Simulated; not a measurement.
# BaAlSi: how settings move the results

Aim, for BaAlSi: test the occupation rule and width.

Computed with an electronic-structure code (DFT PBE, scalar-relativistic, plane waves, PAW, unless a step's input says otherwise).

## (1) The system as given

The structure is hexagonal, space group P-6m2 (No. 187). The conventional cell has a = 4.308 Å, b = 4.308 Å, c = 5.226 Å, α = 90.00°, β = 90.00°, γ = 120.00°. Ba (site symmetry -6m2) is surrounded by 6 Al at 3.61 Å and 6 Si at 3.61 Å. Around Al (site symmetry -6m2) lie 3 Si at 2.49 Å. Si (site symmetry -6m2) is surrounded by 3 Al at 2.49 Å.

Structure file:

```cif
data_structure
_symmetry_space_group_name_H-M 'P-6m2'
_symmetry_Int_Tables_number 187
_cell_length_a 4.3076
_cell_length_b 4.3076
_cell_length_c 5.2259
_cell_angle_alpha 90.000
_cell_angle_beta 90.000
_cell_angle_gamma 120.000
_cell_volume 83.98
loop_
_atom_site_label
_atom_site_type_symbol
_atom_site_symmetry_multiplicity
_atom_site_Wyckoff_symbol
_atom_site_fract_x
_atom_site_fract_y
_atom_site_fract_z
_atom_site_occupancy
Ba1 Ba 1 a 0.00000 0.00000 0.00000 1
Al1 Al 1 f 0.66667 0.33333 0.50000 1
Si1 Si 1 d 0.33333 0.66667 0.50000 1
```

Source of the structure: the Materials Project (structure only). It is taken as it stands there.

## (2) The base run, which the others are set against

Contents of input.yaml:

```yaml
crystal:
  lattice:
    - [4.307614419, 0.0, 0.0]
    - [-2.1538072095, 3.7305035166, 0.0]
    - [0.0, 0.0, 5.22585497]
  atoms:
    - { symbol: Ba, position: [0.0, 0.0, 0.0] }
    - { symbol: Al, position: [0.66666667, 0.33333333, 0.5] }
    - { symbol: Si, position: [0.33333333, 0.66666667, 0.5] }
basis:
  ecutwfc: 420
kpoints:
  mp_grid: { grid: [12, 12, 8] }
hamiltonian:
  xc: pbe
scf:
  occupations: { method: gaussian, width: 0.1 }
output:
  forces: true
  stress: true
  eigenvalues: true
  populations: true
```

Its results, from an earlier run: -2374.6803 eV/atom at zero smearing, pressure -0.15 GPa, largest force 0.000 eV/Å, no gap on the mesh, in 6 SCF cycles and 6.8 s.

## (3) Occupation rule and width set to Gaussian 0.05 eV

Contents of input.yaml:

```yaml
crystal:
  lattice:
    - [4.307614419, 0.0, 0.0]
    - [-2.1538072095, 3.7305035166, 0.0]
    - [0.0, 0.0, 5.22585497]
  atoms:
    - { symbol: Ba, position: [0.0, 0.0, 0.0] }
    - { symbol: Al, position: [0.6666666667, 0.3333333333, 0.5] }
    - { symbol: Si, position: [0.3333333333, 0.6666666667, 0.5] }
basis:
  ecutwfc: 420
kpoints:
  mp_grid: { grid: [12, 12, 8] }
hamiltonian:
  xc: pbe
scf:
  occupations: { method: gaussian, width: 0.05 }
output:
  forces: true
  stress: true
  eigenvalues: true
```

## (4) Occupation rule and width set to Gaussian 0.5 eV

Changes to input.yaml since step 3:

```diff
@@ -16,3 +16,3 @@
 scf:
-  occupations: { method: gaussian, width: 0.05 }
+  occupations: { method: gaussian, width: 0.5 }
 output:
```

## (5) Occupation rule and width set to Fermi–Dirac 0.01 eV

Changes to input.yaml since step 4:

```diff
@@ -16,3 +16,3 @@
 scf:
-  occupations: { method: gaussian, width: 0.5 }
+  occupations: { method: fermi_dirac, width: 0.01 }
 output:
```

## (6) Occupation rule and width: Fermi–Dirac 0.05 eV

Changes to input.yaml since step 5:

```diff
@@ -16,3 +16,3 @@
 scf:
-  occupations: { method: fermi_dirac, width: 0.01 }
+  occupations: { method: fermi_dirac, width: 0.05 }
 output:
```

## (7) Occupation rule and width set to Fermi–Dirac 0.2 eV

Changes to input.yaml since step 6:

```diff
@@ -16,3 +16,3 @@
 scf:
-  occupations: { method: fermi_dirac, width: 0.05 }
+  occupations: { method: fermi_dirac, width: 0.2 }
 output:
```

## (8) Occupation rule and width: Fermi–Dirac 0.5 eV

Changes to input.yaml since step 7:

```diff
@@ -16,3 +16,3 @@
 scf:
-  occupations: { method: fermi_dirac, width: 0.2 }
+  occupations: { method: fermi_dirac, width: 0.5 }
 output:
```

## (9) Occupation rule and width set to Methfessel–Paxton 0.01 eV

Changes to input.yaml since step 8:

```diff
@@ -16,3 +16,3 @@
 scf:
-  occupations: { method: fermi_dirac, width: 0.5 }
+  occupations: { method: methfessel_paxton, width: 0.01 }
 output:
```

## (10) Occupation rule and width: Methfessel–Paxton 0.02 eV

Changes to input.yaml since step 9:

```diff
@@ -16,3 +16,3 @@
 scf:
-  occupations: { method: methfessel_paxton, width: 0.01 }
+  occupations: { method: methfessel_paxton, width: 0.02 }
 output:
```

## (11) Occupation rule and width set to Methfessel–Paxton 0.3 eV

Changes to input.yaml since step 10:

```diff
@@ -16,3 +16,3 @@
 scf:
-  occupations: { method: methfessel_paxton, width: 0.02 }
+  occupations: { method: methfessel_paxton, width: 0.3 }
 output:
```

## (12) Occupation rule and width: cold 0.1 eV

Changes to input.yaml since step 11:

```diff
@@ -16,3 +16,3 @@
 scf:
-  occupations: { method: methfessel_paxton, width: 0.3 }
+  occupations: { method: cold, width: 0.1 }
 output:
```

## (13) Occupation rule and width: cold 0.3 eV

Changes to input.yaml since step 12:

```diff
@@ -16,3 +16,3 @@
 scf:
-  occupations: { method: cold, width: 0.1 }
+  occupations: { method: cold, width: 0.3 }
 output:
```

## (14) Occupation rule and width: tetrahedron

Changes to input.yaml since step 13:

```diff
@@ -16,3 +16,3 @@
 scf:
-  occupations: { method: cold, width: 0.3 }
+  occupations: { method: tetrahedron }
 output:
```

(Steps that only read results are left out.)

**Question.** What does this series show? Wanted: largest energy shift, occupation rule and width.

The runs gave:

```
                                       quantity                             value
largest energy shift, occupation rule and width  2.13 meV/atom at Fermi–Dirac 0.5
```

In words: Smearing shifts the free energy by as much as 196 meV/atom (Fermi–Dirac 0.5); extrapolating to zero width leaves 2.13 at most. For the widths that shift F most, the extrapolation takes out most of the shift. In a metal, forces and stress under tetrahedra need not match the slope of their energy.

Run times: 13 of the runs behind this (PBE single point; inputs of 3 atoms) needed 5.4 to 7.8 s of wall time each (median 5.5 s), on 2 threads (processor not recorded). The program was a development build.
